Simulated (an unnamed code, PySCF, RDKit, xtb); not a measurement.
# C2H10NSbSi: ranking a sample of isomers

A sample of isomers of C2H10NSbSi is drawn. Aim: find which of them has the lowest free energy at 298.15 K, then its properties. The sample is small against all isomers, and the most stable one of this formula need not be in it.

The funnel: GFN2-xTB relaxations, single points with a density functional, relaxations at PBE0-D4/def2-SVP, harmonic vibrations (at GFN2-xTB), and a last energy at a higher level. All values are calculated.

2 further runs of the same task are left out: 2 set aside as unsound or not needed.

**1. Possible bonding patterns**

Isomers were drawn by moving bonds and hydrogen atoms under normal valences; this is a sample, not all of them. O–O, O–halogen and N–halogen bonds and N–N–N chains are not drawn. That gives 12 candidates. 16 further drawn patterns joined in a later round (c520, c269, c189, c276, c272, c810, c233, c531 and others).

```
label                  SMILES     spin
 c033     [SiH3]CN[CH2][SbH2]  singlet
 c046      C[SiH2][SbH][CH2]N  singlet
 c055         CNC[SiH2][SbH2]  singlet
 c145      C[N](C)[SbH][SiH3]  singlet
 c245       CN(C)[SiH2][SbH2]  singlet
 c268   C[NH][SbH][CH2][SiH3]  singlet
 c369      [SiH3]CC[NH][SbH2]  singlet
 c410       CC[NH][SbH][SiH3]  singlet
 c597  C[NH][Sb]([CH3])[SiH3]  singlet
 c928      CN[CH2][SbH][SiH3]  singlet
 c940      NC[CH2][SbH][SiH3]  singlet
 c967    C[C@H](N)[SbH][SiH3]  singlet
```

Candidates are built by distance geometry, with a force field where one applies, in up to four conformers (letters a to d).

**2. Search with GFN2-xTB**

All 78 starts are relaxed the same way. One of them, c245a (drawn by moving bonds, embedded by distance geometry and UFF), in full:

Input file start.xyz:

```xyz
15
c245a
C      0.114458     0.743320     0.457545
C      2.079408     1.973425    -0.156728
N      0.961158     1.248234    -0.609007
Sb    -0.988329     4.235388    -0.482408
Si    -0.072956     2.242387    -1.752960
H      0.766302     0.031388     1.075023
H     -0.729033     0.183675     0.084436
H     -0.254199     1.570715     1.114467
H      2.684505     2.385870    -1.054334
H      1.786670     2.836791     0.471440
H      2.780964     1.322904     0.462293
H      0.758689     2.722579    -2.836988
H     -1.194184     1.451662    -2.237685
H     -2.171242     3.205978     0.340627
H     -2.119344     4.637439    -1.808046
```

The run is started by

```console
$ xtb start.xyz --gfn 2 --opt
```

The program printed, shortened:

```text
* xtb version 6.7.1
[...]
          :  # basis functions                  42          :
[...]
          :  # electrons                        32          :
[...]
          :  Hamiltonian                  GFN2-xTB          :
[...]
          :  net charge                          0          :
          :  unpaired electrons                  0          :
[...]
   *** convergence criteria satisfied after 13 iterations ***
[...]
   *** GEOMETRY OPTIMIZATION CONVERGED AFTER 15 ITERATIONS ***
[...]
   *** convergence criteria satisfied after 3 iterations ***
[...]
         ::                     SUMMARY                     ::
         :::::::::::::::::::::::::::::::::::::::::::::::::::::
         :: total energy             -16.244789398855 Eh    ::
         :: gradient norm              0.000396347274 Eh/a0 ::
         :: HOMO-LUMO gap              3.564365192731 eV    ::
         ::.................................................::
         :: SCC energy               -16.411495689225 Eh    ::
         :: -> isotropic ES            0.023726961529 Eh    ::
         :: -> anisotropic ES          0.004620598822 Eh    ::
         :: -> anisotropic XC          0.007546191357 Eh    ::
         :: -> dispersion             -0.011815547148 Eh    ::
         :: repulsion energy           0.166706290370 Eh    ::
         :: add. restraining           0.000000000000 Eh    ::
         :: total charge               0.000000000000 e     ::
         :::::::::::::::::::::::::::::::::::::::::::::::::::::
[...]
        16        2.0000           -0.3387779              -9.2186 (HOMO)
        17                         -0.2077899              -5.6543 (LUMO)
[...]
          | TOTAL ENERGY              -16.244789398855 Eh   |
          | GRADIENT NORM               0.000396347274 Eh/α |
          | HOMO-LUMO GAP               3.564365192731 eV   |
           -------------------------------------------------
[...]
```

**3. Distinct minima at GFN2-xTB**

78 of the 78 relaxations converged; the search merged 1 into others by its test of bonds and energy. 77 distinct structures remain, the lowest 22 here:

```
label  start            SMILES after     spin  energy (kcal/mol)
c276b  drawn     CC[N]([SiH3])[SbH2]  singlet                0.0
c276a  drawn     CC[N]([SiH3])[SbH2]  singlet                1.5
c781a  drawn   C[SiH2][NH][SbH][CH3]  singlet                7.6
c781b  drawn   C[SiH2][NH][SbH][CH3]  singlet                8.2
c245a  drawn       CN(C)[SiH2][SbH2]  singlet                8.5
c245c  drawn       CN(C)[SiH2][SbH2]  singlet                8.8
c245b  drawn       CN(C)[SiH2][SbH2]  singlet                8.8
c661a  drawn      CC[SiH2][NH][SbH2]  singlet                8.8
c661b  drawn      CC[SiH2][NH][SbH2]  singlet                8.9
c148a  drawn         CCN[SiH2][SbH2]  singlet                9.0
c233a  drawn     C[SiH2][N](C)[SbH2]  singlet                9.1
c233b  drawn     C[SiH2][N](C)[SbH2]  singlet                9.8
c148b  drawn         CCN[SiH2][SbH2]  singlet               10.0
c810b  drawn   CN([SiH3])[CH2][SbH2]  singlet               10.1
c810a  drawn   CN([SiH3])[CH2][SbH2]  singlet               10.7
c531a  drawn      CN[SiH2][SbH][CH3]  singlet               12.5
c531b  drawn      CN[SiH2][SbH][CH3]  singlet               12.6
c168a  drawn     [SiH3]NC[CH2][SbH2]  singlet               13.2
c168b  drawn     [SiH3]NC[CH2][SbH2]  singlet               13.2
c272b  drawn  [CH3][SbH][CH2]N[SiH3]  singlet               13.4
c272a  drawn  [CH3][SbH][CH2]N[SiH3]  singlet               13.8
c145b  drawn      C[N](C)[SbH][SiH3]  singlet               13.9
```

**4. Screening with a density functional**

A choice of the minima (the low ones first, few conformers of a pattern, up to a cap) and the lowest that fell apart get a single point at r2SCAN-D4/def2-SVP on the tight-binding geometry, and one at HF/STO-3G for comparison. Some singlets are also tried as triplets at the same geometry (label ending in t). Within 30 kcal/mol but not screened, among others: c245b, c233b, c148b, c810b, c810a, c531a, c531b, c168a, c168b, c272b and 42 more. The first, c145c:

Input file input.yaml:

```yaml
basis:
  gaussian: {orbitals: def2-SVP}
crystal:
  periodic: [false, false, false]
  atoms:
    - {symbol: C, position_ang: [0.697814, 2.523366, 0.879751]}
    - {symbol: C, position_ang: [2.451022, 1.714194, -0.490285]}
    - {symbol: N, position_ang: [1.022713, 1.868162, -0.360058]}
    - {symbol: Sb, position_ang: [0.112662, 2.667100, -2.038326]}
    - {symbol: Si, position_ang: [-2.045990, 1.409835, -1.487611]}
    - {symbol: H, position_ang: [1.059380, 1.913765, 1.712395]}
    - {symbol: H, position_ang: [-0.382338, 2.624873, 0.967481]}
    - {symbol: H, position_ang: [1.152775, 3.520170, 0.968846]}
    - {symbol: H, position_ang: [3.000549, 2.661756, -0.409409]}
    - {symbol: H, position_ang: [2.811993, 1.052615, 0.301685]}
    - {symbol: H, position_ang: [2.681590, 1.255615, -1.450832]}
    - {symbol: H, position_ang: [-0.490749, 4.076748, -1.237082]}
    - {symbol: H, position_ang: [-1.900645, 0.000353, -1.860291]}
    - {symbol: H, position_ang: [-3.140755, 1.953209, -2.297411]}
    - {symbol: H, position_ang: [-2.507517, 1.437176, -0.096550]}
output: {orbitals: {seedname: orbitals}}
scf: {lower_state_search: "off"}
hamiltonian: {xc: {name: r2SCAN}, dispersion: d4}
```

The run is started by

```console
$ dft run input.yaml --threads 2 --pin off --max-ram 6090MiB --events-out events.jsonl --progress --plain --runs-dir runs
```

The program printed, shortened:

```text
Warning: RAYON_NUM_THREADS=2 ignored (pool sized by the plan → 2); use --threads N
Functional definition: r2SCAN
  name "r2SCAN"
[...]
1580 factors; their error is unknown
[...]
mean field -18135.69267646 eV, -666.4744130459 hartree, gradient 2.6e-6 eV, S^2 0.000000; 0 other end points of the search recorded, 0 dependent functions left out
reference -18135.69268856 eV, -666.4744134905 hartree; 33, 33 occupied and 103, 103 virtual orbitals, 1580 factors
Total energy: -18135.79284651 eV, -666.4780942273 hartree
Checks for a lower state left out: stability, starts, cluster_reference, orbital_swaps, neighbouring_geometries, increment
```

Wall time 3.3 s (2 threads of Arm Neoverse V2, shared host); peak memory 0.18 GiB.

Relative energies in kcal/mol, each column from its lowest structure that stays in one piece:

```
 label                 SMILES     spin  GFN2-xTB  HF/STO-3G  r2SCAN-D4/def2-SVP
 c781a  C[SiH2][NH][SbH][CH3]  singlet       7.6        0.0                 0.0
 c781b  C[SiH2][NH][SbH][CH3]  singlet       8.2        0.1                 0.3
 c148a        CCN[SiH2][SbH2]  singlet       9.0        6.4                 2.8
 c661a     CC[SiH2][NH][SbH2]  singlet       8.8        9.7                 7.1
 c661b     CC[SiH2][NH][SbH2]  singlet       8.9        9.8                 7.4
 c245c      CN(C)[SiH2][SbH2]  singlet       8.8        9.5                 9.2
 c245a      CN(C)[SiH2][SbH2]  singlet       8.5        9.3                 9.6
 c233a    C[SiH2][N](C)[SbH2]  singlet       9.1       13.6                12.4
 c276b    CC[N]([SiH3])[SbH2]  singlet       0.0       21.7                17.5
 c276a    CC[N]([SiH3])[SbH2]  singlet       1.5       22.7                17.8
 c145c     C[N](C)[SbH][SiH3]  singlet      15.0       20.8                27.9
c781at  C[SiH2][NH][SbH][CH3]  triplet         –          –                87.3
c148at        CCN[SiH2][SbH2]  triplet         –          –               102.8
```

Measured from c781a, GFN2-xTB misplaces c276b by 25 kcal/mol against r2SCAN-D4/def2-SVP, so minima dropped on its energies alone could hide the lowest isomer.

(Part 1 of 3 ends here.)
